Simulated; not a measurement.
# Al4In: a trial structure relaxed, part 2 of 2

The task: take a trial cell of Al4In to zero force and stress.

DFT PBE, scalar-relativistic, plane waves, PAW.

## 4. Relaxation on the finer mesh

The end of the coarse run is made exact in the group found at a tolerance of 0.06 Å and reduced to its primitive cell.

The input, input.yaml:

```yaml
crystal:
  lattice:
    - [5.1616532261, 0.0, 0.0]
    - [0.0, 5.1616532261, 0.0]
    - [0.0, 0.0, 5.1616532261]
  atoms:
    - { symbol: Al, position: [0.0, 0.5, 0.5] }
    - { symbol: Al, position: [0.5, 0.0, 0.5] }
    - { symbol: Al, position: [0.5, 0.5, 0.0] }
    - { symbol: Al, position: [0.0, 0.0, 0.0] }
    - { symbol: In, position: [0.5, 0.5, 0.5] }
basis:
  ecutwfc: 420
kpoints:
  mp_grid: { grid: [8, 8, 8] }
hamiltonian:
  xc: pbe
scf:
  occupations: { method: gaussian, width: 0.1 }
output:
  forces: true
  stress: true
  eigenvalues: true
  write_density: true
  write_potential: true
  elf: true
  volumetric_format: npy
relax:
  adjacent_minimum: "off"
  f_tol: 0.01
  max_steps: 80
  cell: { stress_tol: 0.05 }
```

Launch:

```bash
dft run input.yaml --threads 1 --pin off --max-ram 2560MiB --backend cpu --events-out ev --progress --plain --runs-dir out
```

What it wrote:

```text
Warning: RAYON_NUM_THREADS=1 ignored (pool sized by the plan → 1); use --threads N
Engine: dft, x86_64-unknown-linux-gnu
Pseudopotentials: kind: paw
Pseudopotential: Al, paw, valence charge 3, recommended cutoff 420 eV (normal), Al.paw
Pseudopotential: In, paw, valence charge 13, recommended cutoff 420 eV (normal), In.paw
Functional definition: PBE
  parameter kappa = 0.804
  parameter beta = 0.06672455060314922
  exchange = pbe_x(kappa = kappa, mu = beta*pi^2/3)
  correlation = pbe_c(beta = beta)
Crystal: 5 atoms, lattice volume = 137.520 Å³
Basis set: ecut = 420 eV, 2721 PW (Γ), exchange–correlation on 72×72×72 points (8 copies of the dense FFT grid, shifted against one another)
Bands: 18, of which v1, the nominal top of the filled ones, is band 13 counted from 1 (12 counted from 0)
Symmetry: 48 space group operations
Space group: Pm-3m (ITA 221), of the structure as read, at distance tolerance 5.2e-5 Å
k-points: 35 of 512
Non-local potential: Al, projectors of the file, l = 0: 2, l = 1: 2, l = 2: 1
Non-local potential: In, projectors of the file, l = 0: 2, l = 1: 2, l = 2: 2, l = 3: 2
PAW form: soft (Blöchl's): semilocal exchange-correlation on the pseudo side does not see the compensation charge
PAW one-centre angular grid: Al, 110 points (default); XC on 64 Gauss nodes
PAW one-centre angular grid: In, 590 points (default); XC on 64 Gauss nodes
Initial density: superposition of atomic densities (neutral atoms: chi_scale 0, normalization atom), corrected by the library's trained network
Initial wavefunctions: pseudopotential atomic-orbital guess
Functional: x = pbe(κ = 0.804, μ = 0.2195149727645171), c = pbe(β = 0.06672455060314922)
SCF iter   1: F=—  HF=-7743.125776 eV  |F-HF|=—  |Δ(HF+E_count)|=         —  Δρ=2.06e-3  dr2=1.66e-2  ethr=1.77e-3  ⟨swp⟩=7.4  Hψ=3904  notcnv=0
preconditioner: auto → Kerker (q_TF=auto, 2.053 Å⁻¹)  [metal: Δε(μ)=0.055 eV  Ē_g=10.066 eV  σ=0.100 eV  W_gap=0.29  n_scr=18 (ndim 8)  ℏωp=15.8 eV  f_vac=0.000  D(μ)=3.10/eV (n_scr^D=18)]
SCF iter   2: F=—  HF=-7743.123663 eV  |F-HF|=—  |Δ(HF+E_count)|=   2.11e-3  Δρ=1.31e-3  dr2=6.18e-3  ethr=6.63e-5  ⟨swp⟩=1.0  Hψ=922  notcnv=0
SCF iter   3: F=—  HF=-7743.122313 eV  |F-HF|=—  |Δ(HF+E_count)|=   1.35e-3  Δρ=2.69e-4  dr2=1.32e-4  ethr=2.47e-5  ⟨swp⟩=2.1  Hψ=830  notcnv=0  defer=1
SCF iter   4: F=—  HF=-7743.122292 eV  |F-HF|=—  |Δ(HF+E_count)|=   2.11e-5  Δρ=8.82e-5  dr2=1.48e-5  ethr=5.26e-7  ⟨swp⟩=2.2  Hψ=983  notcnv=0  defer=1
SCF iter   5: F=—  HF=-7743.122418 eV  |F-HF|=—  |Δ(HF+E_count)|=   1.27e-4  Δρ=1.85e-5  dr2=7.18e-7  ethr=5.91e-8  ⟨swp⟩=2.1  Hψ=797  notcnv=0  defer=1
SCF iter   6: F=-7743.122419 eV  HF=-7743.122419 eV  |F-HF|=4.48e-9  |Δ(HF+E_count)|=   1.35e-7  Δρ=4.86e-6  dr2=5.74e-8  ethr=4.00e-10  ⟨swp⟩=13.2  Hψ=5069  notcnv=0
SCF 1 converged in 6 iterations: F = -7743.122419 eV  dr2 = 5.74e-8
relax step   1: F+E_penalty+E_count = -7743.12241852 eV  Δ(F+E_penalty+E_count) = +0.000e0 eV  max|allowed force component| = 6.722e-30 eV/Å  Δτ_max = 0.0000 Å  P = +0.803 GPa  Ω = 137.520 Å³  (6 SCF iters, dr2 threshold 1.00e-7 eV, accepted)
Crystal: 5 atoms, lattice volume = 139.992 Å³
Basis set: ecut = 420 eV, 2777 PW (Γ), exchange–correlation on 72×72×72 points (8 copies of the dense FFT grid, shifted against one another)
Initial density: handed on by an earlier stage of this run
Initial wavefunctions: those handed on with the density
iter 1 solved again at ethr=1.44e-6 eV; its pass at ethr=3.10e-3 eV (dr2=3.59e-4 eV) is discarded
SCF iter   1: F=—  HF=-7743.129972 eV  |F-HF|=—  |Δ(HF+E_count)|=         —  Δρ=4.78e-4  dr2=3.78e-4  ethr=1.44e-6  ⟨swp⟩=2.8  Hψ=4747  notcnv=0
preconditioner: auto → Kerker (q_TF=auto, 2.047 Å⁻¹)  [metal: Δε(μ)=0.024 eV  Ē_g=9.926 eV  σ=0.100 eV  W_gap=0.14  n_scr=18 (ndim 8)  ℏωp=15.7 eV  f_vac=0.000  D(μ)=3.20/eV (n_scr^D=18)]
SCF iter   2: F=—  HF=-7743.130006 eV  |F-HF|=—  |Δ(HF+E_count)|=   3.38e-5  Δρ=2.63e-4  dr2=1.24e-4  ethr=1.44e-6  ⟨swp⟩=2.0  Hψ=833  notcnv=0
SCF iter   3: F=—  HF=-7743.129971 eV  |F-HF|=—  |Δ(HF+E_count)|=   3.45e-5  Δρ=5.98e-5  dr2=7.59e-6  ethr=4.98e-7  ⟨swp⟩=1.8  Hψ=919  notcnv=0
SCF iter   4: F=-7743.129969 eV  HF=-7743.129969 eV  |F-HF|=8.61e-8  |Δ(HF+E_count)|=   2.18e-6  Δρ=1.20e-5  dr2=2.40e-7  ethr=2.00e-9  ⟨swp⟩=8.2  Hψ=4618  notcnv=0
SCF 2 converged in 4 iterations: F = -7743.129969 eV  dr2 = 2.40e-7
relax step   2: F+E_penalty+E_count = -7743.12996912 eV  Δ(F+E_penalty+E_count) = -7.551e-3 eV  max|allowed force component| = 5.366e-29 eV/Å  Δτ_max = 0.0000 Å  P = +0.234 GPa  Ω = 139.992 Å³  energy of the carried Pulay correction = -3.864e-4 eV  (4 SCF iters, dr2 threshold 5.00e-7 eV, accepted)
Crystal: 5 atoms, lattice volume = 141.034 Å³
iter 1 solved again at ethr=2.08e-7 eV; its pass at ethr=3.10e-3 eV (dr2=5.20e-5 eV) is discarded
SCF iter   1: F=—  HF=-7743.130493 eV  |F-HF|=—  |Δ(HF+E_count)|=         —  Δρ=1.93e-4  dr2=6.69e-5  ethr=2.08e-7  ⟨swp⟩=3.5  Hψ=4551  notcnv=0
preconditioner: auto → Kerker (q_TF=auto, 2.045 Å⁻¹)  [metal: Δε(μ)=0.032 eV  Ē_g=9.898 eV  σ=0.100 eV  W_gap=0.17  n_scr=18 (ndim 8)  ℏωp=15.6 eV  f_vac=0.000  D(μ)=3.19/eV (n_scr^D=18)]
SCF iter   2: F=—  HF=-7743.130599 eV  |F-HF|=—  |Δ(HF+E_count)|=   1.07e-4  Δρ=1.09e-4  dr2=2.37e-5  ethr=2.08e-7  ⟨swp⟩=2.1  Hψ=889  notcnv=0
SCF iter   3: F=—  HF=-7743.130593 eV  |F-HF|=—  |Δ(HF+E_count)|=   6.66e-6  Δρ=2.40e-5  dr2=1.29e-6  ethr=9.46e-8  ⟨swp⟩=1.9  Hψ=757  notcnv=0
SCF iter   4: F=-7743.130592 eV  HF=-7743.130592 eV  |F-HF|=1.14e-8  |Δ(HF+E_count)|=   3.60e-7  Δρ=5.32e-6  dr2=4.35e-8  ethr=5.47e-10  ⟨swp⟩=7.2  Hψ=4266  notcnv=0
SCF 3 converged in 4 iterations: F = -7743.130592 eV  dr2 = 4.35e-8
relax step   3: F+E_penalty+E_count = -7743.13059228 eV  Δ(F+E_penalty+E_count) = -6.232e-4 eV  max|allowed force component| = 8.436e-30 eV/Å  Δτ_max = 0.0000 Å  P = +0.009 GPa  Ω = 141.034 Å³  energy of the carried Pulay correction = -5.472e-4 eV  (4 SCF iters, dr2 threshold 1.37e-7 eV, accepted)
Initial wavefunctions: pseudopotential atomic-orbital guess (no wavefunctions were taken with the density)
iter 1 solved again at ethr=5.14e-8 eV; its pass at ethr=3.10e-3 eV (dr2=1.28e-5 eV) is discarded
SCF iter   1: F=—  HF=-7743.131059 eV  |F-HF|=—  |Δ(HF+E_count)|=         —  Δρ=2.42e-5  dr2=2.29e-7  ethr=5.14e-8  ⟨swp⟩=3.7  Hψ=5951  notcnv=0
preconditioner: auto → Kerker (q_TF=auto, 2.045 Å⁻¹)  [metal: Δε(μ)=0.032 eV  Ē_g=9.896 eV  σ=0.100 eV  W_gap=0.17  n_scr=18 (ndim 8)  ℏωp=15.6 eV  f_vac=0.000  D(μ)=3.19/eV (n_scr^D=18)]
SCF iter   2: F=—  HF=-7743.131181 eV  |F-HF|=—  |Δ(HF+E_count)|=   1.22e-4  Δρ=1.11e-5  dr2=3.36e-8  ethr=9.16e-10  ⟨swp⟩=2.0  Hψ=1074  notcnv=0
SCF iter   3: F=—  HF=-7743.131182 eV  |F-HF|=—  |Δ(HF+E_count)|=   2.39e-7  Δρ=3.23e-6  dr2=4.96e-9  ethr=1.34e-10  ⟨swp⟩=2.0  Hψ=1060  notcnv=0
SCF iter   4: F=—  HF=-7743.131182 eV  |F-HF|=—  |Δ(HF+E_count)|=   1.91e-8  Δρ=2.98e-7  dr2=1.51e-10  ethr=1.99e-11  ⟨swp⟩=2.0  Hψ=897  notcnv=0
SCF iter   5: F=-7743.131182 eV  HF=-7743.131182 eV  |F-HF|=1.27e-11  |Δ(HF+E_count)|=  8.19e-11  Δρ=1.20e-7  dr2=2.32e-11  ethr=1.00e-12  ⟨swp⟩=7.3  Hψ=3270  notcnv=0
SCF 4 converged in 5 iterations: F = -7743.131182 eV  dr2 = 2.32e-11
relax step   4: F+E_penalty+E_count = -7743.13118168 eV  Δ(F+E_penalty+E_count) = -5.894e-4 eV  max|allowed force component| = 1.179e-29 eV/Å  Δτ_max = 0.0000 Å  P = +0.011 GPa  Ω = 141.034 Å³  stress off target by 1.11e-2 GPa  SCF on the basis re-selected at this cell (its energy is not comparable with the rows above)  (5 SCF iters)
basis re-selected at this cell: Δ(F+E_penalty+E_count) = -5.894e-4 eV, ΔP = +0.002 GPa vs the last step (what re-selecting the basis moved, of the pressure what is left beyond the Pulay correction that the steps carried, after the strain that the cell walked since its last selection, with what the two solves' SCF thresholds leave and, on support functions, any second-order correction that the steps lacked; it is no measure of the basis error at this ecutwfc). This SCF's stress stands 1.11e-2 GPa from its target on what of the cell is left free (relax.cell.stress_tol is 5.00e-2 GPa) and its largest allowed force component is 1.18e-29 eV/Å (relax.f_tol is 1.00e-2 eV/Å): within both
SCF converged after 5 iterations
Free energy (F): -7743.131182 eV
Harris-Foulkes:  -7743.131182 eV  (|F-HF|=1.27e-11)
Internal energy: -7743.115234 eV  (E = F + TS)
E sigma→0 (E₀):  -7743.123208 eV
Entropy (-TS):   -0.015948 eV (-3.190 meV/atom)
Fermi energy:    4.535136 eV
--- Per-component energies (eV) ---
  E_band       = -90.143048
  E_kinetic    = 317.670838
  E_local      = -1848.917081  (includes V_loc(G=0)·N_el)
  E_nonlocal   = 409.753975
  E_hartree    = 774.951095
  E_xc         = -366.329284
  E_vxc        = -204.449436  (∫ρ·V_xc dr)
  E_paw        = -6021.131665  (= ΣΔE_a)
  E_vpaw       = -314.103625  (= ΣTr[D̂ρ^β])
  E_aug_tail   = 0.000017  (compensation charges beyond the density's cutoff)
  E_ewald      = -1009.113130
  E_smearing   = -0.015948  (= −TS)
  E_closure    = -0.000000  (closes the sum)
  Σ components = -7743.131182   (vs F -7743.131182, Δ=0.00e0)
--- Forces (eV/Å), atoms counted from 1 ---
  atom   1  Al     0.00000000     0.00000000    -0.00000000
  atom   2  Al     0.00000000    -0.00000000    -0.00000000
  atom   3  Al     0.00000000    -0.00000000    -0.00000000
  atom   4  Al    -0.00000000     0.00000000     0.00000000
  atom   5  In    -0.00000000    -0.00000000    -0.00000000
  max |Σ_I F_I| component: 1.47e-29 eV/Å
--- Stress (GPa, compression-positive) ---
        0.011089      -0.000000       0.000000
       -0.000000       0.011089      -0.000000
        0.000000      -0.000000       0.011089
  P = ⅓ Tr σ = 0.0111 GPa (0.111 kbar)
--- Band table (eV; the first three rows and the last of 35) ---
  k-point 0: bands = ["-10.5061", "-10.5061", "-10.2929", "-10.2929", "-10.2929", "-4.4898", "0.6162", "1.5975", "1.5975", "1.5975", "1.9162", "1.9162", "5.9417", "5.9417", "5.9417", "6.3185", "7.1868", "7.1868"]
  k-point 1: bands = ["-10.5060", "-10.5029", "-10.2933", "-10.2933", "-10.2929", "-4.4224", "0.1358", "1.1687", "1.6589", "1.6589", "1.9591", "3.0230", "5.1119", "5.7223", "5.7223", "6.7465", "6.9870", "6.9870"]
  k-point 2: bands = ["-10.5058", "-10.4953", "-10.2941", "-10.2941", "-10.2929", "-4.2330", "-0.7904", "1.2890", "1.8277", "1.8277", "2.0724", "3.8678", "4.8128", "5.1348", "5.1348", "6.0416", "6.9887", "6.9887"]
  k-point 34: bands = ["-10.4727", "-10.4727", "-10.2975", "-10.2975", "-10.2975", "-2.5315", "-0.6368", "-0.6368", "-0.6368", "0.7327", "2.2744", "2.2744", "2.2744", "9.0489", "9.0489", "9.6193", "9.6193", "9.6193"]
--- Relaxed structure (3 steps of the walk, 3 accepted, 1 SCFs on fresh bases) ---
  F+E_penalty+E_count = -7743.13118168 eV   max|allowed force component| = 1.179e-29 eV/Å   (the final SCF, on the basis selected at the relaxed cell)
  cell:  # Å, volume = 141.0342 Å³
    - [5.205248384892505, 2.5578757073892976e-34, -1.925929944387236e-34]
    - [6.409735596163769e-34, 5.205248384892505, 0.0]
    - [-3.209883240645393e-34, 0.0, 5.205248384892505]
  atoms:
    - { symbol: Al, position: [1.476943987120691e-36, 0.5, 0.5] }
    - { symbol: Al, position: [0.5, -5.878625738841647e-37, 0.5] }
    - { symbol: Al, position: [0.5, 0.5, -7.773389404064646e-38] }
    - { symbol: Al, position: [-2.7984201864609943e-36, 2.3806005056212074e-37, 6.5102136276716596e-37] }
    - { symbol: In, position: [0.5, 0.5, 0.5] }
```

It took 19 s on 1 thread of Intel Xeon Platinum 8375C at 2.90GHz (Ice Lake), shared host; peak memory 0.47 GiB.

The steps of the relaxation:

| step | E - E(step 1) (eV/cell) | largest force component (eV/Å) | pressure (GPa) | volume (Å³) |
| --- | --- | --- | --- | --- |
| 1 | 0.0000 | 0.0000 | 0.80 | 137.52 |
| 2 | -0.0075 | 0.0000 | 0.23 | 139.99 |
| 3 | -0.0082 | 0.0000 | 0.01 | 141.03 |
| 4 | -0.0088 | 0.0000 | 0.01 | 141.03 |

Step 1 is the start. Step 4 repeats the geometry before it on a plane-wave basis chosen anew for that cell, so its energy need not be comparable with the rows above.

|  | before | after | change |
| --- | --- | --- | --- |
| a (Å) | 5.162 | 5.205 | +0.8 % |
| b (Å) | 5.162 | 5.205 | +0.8 % |
| c (Å) | 5.162 | 5.205 | +0.8 % |
| volume (Å³/atom) | 27.50 | 28.21 | +2.6 % |
| shortest distance (Å) | 2.581 | 2.603 | +0.8 % |
| space group (0.01 Å) | Pm-3m | Pm-3m | same |

The run keeps the 48 symmetry operations of the start, so it could not have lowered the symmetry.

Density in a lattice plane of the grid's cell (edges 5.21 and 5.21 Å, at 0.500 of the third edge), which holds Al and In.

Ten even steps from ' ' (0.03 e/Å³) to '@' (11.55 e/Å³):
```
                                                
                                                
                                                
                                                
                                                
                                                
                      ......                    
                    ..------..                  
                  ..--**##**--..                
                  ::++%%@@%%++::                
                  ..--**##**--..                
                    ..------..                  
                      ......                    
                                                
                                                
                                                
                                                
                                                
                                                
                                                
```
Columns run along the first of these edges and rows up along the second, over one cell in 24 and 20 even steps from the bottom left corner. Atoms in the plane (fractional): Al at (0.00, 0.50), Al at (0.50, 1.00), In at (0.50, 0.50).

ELF in the same plane.

Ten even steps from ' ' (0.00) to '@' (0.81):
```
......::--==**%%%%++::::==::::++%%%%**==--::....
::::::::::==**##%%%%++------++%%%%##**==::::::::
--::::::::--++**%%@@@@@@@@@@@@@@%%**++--::::::::
======------==++##%%@@@@@@@@@@%%##++==------====
##****++========++**************++========++****
%%%%%%##**++++====--------------====++++**##%%%%
****%%%%%%##**==--------::--------==**##%%%%%%**
::::++%%@@%%**==----::......::----==**%%@@%%++::
++::::##@@@@**----::          ::----**@@@@##::::
@@++..**@@@@**----::          ::----**@@@@**..++
++::::##@@@@**----::          ::----**@@@@##::::
::::++%%@@%%**==----::......::----==**%%@@%%++::
****%%%%%%##**==--------::--------==**##%%%%%%**
%%%%%%##**++++====--------------====++++**##%%%%
##****++========++**************++========++****
======------==++##%%@@@@@@@@@@%%##++==------====
--::::::::--++**%%@@@@@@@@@@@@@@%%**++--::::::::
::::::::::==**##%%%%++------++%%%%##**==::::::::
......::--==**%%%%++::::==::::++%%%%**==--::....
......::--++##%%##==::**@@**::==##%%##++--::....
```
Columns run along the first of these edges and rows up along the second, over one cell in 24 and 20 even steps from the bottom left corner. Atoms in the plane (fractional): Al at (0.00, 0.50), Al at (0.50, 1.00), In at (0.50, 0.50).

Both are smooth fields of the valence electrons: close to the nuclei they are not physical.

Outside the cores ELF peaks at 0.84 on the Al–In line, 1.0 Å from Al; 0.84 in the shell around Al, 1.0 Å from Al.

## 5. Outcome

This closing draws on all 2 parts. Changes of volume or cell count from the first structure of part 1.

```
                              quantity                                                                      value
symmetry at the end (tolerance 0.05 Å)                                                space group Pm-3m (No. 221)
                     conventional cell  a = 5.205 Å, b = 5.205 Å, c = 5.205 Å, α = 90.00°, β = 90.00°, γ = 90.00°
                                volume                                                              28.21 Å³/atom
              energy over the elements                                                              +0.95 eV/atom
                       gap on the mesh                                                               none (metal)
```

**Reading.** The space group Pm-3m (No. 221) is kept, and the volume per atom shrinks by 10.3 % from the first guess. The formation energy is positive, so the separate elements lie lower. No finished test with a distortion of lower symmetry is shown, so the end may be a saddle point.
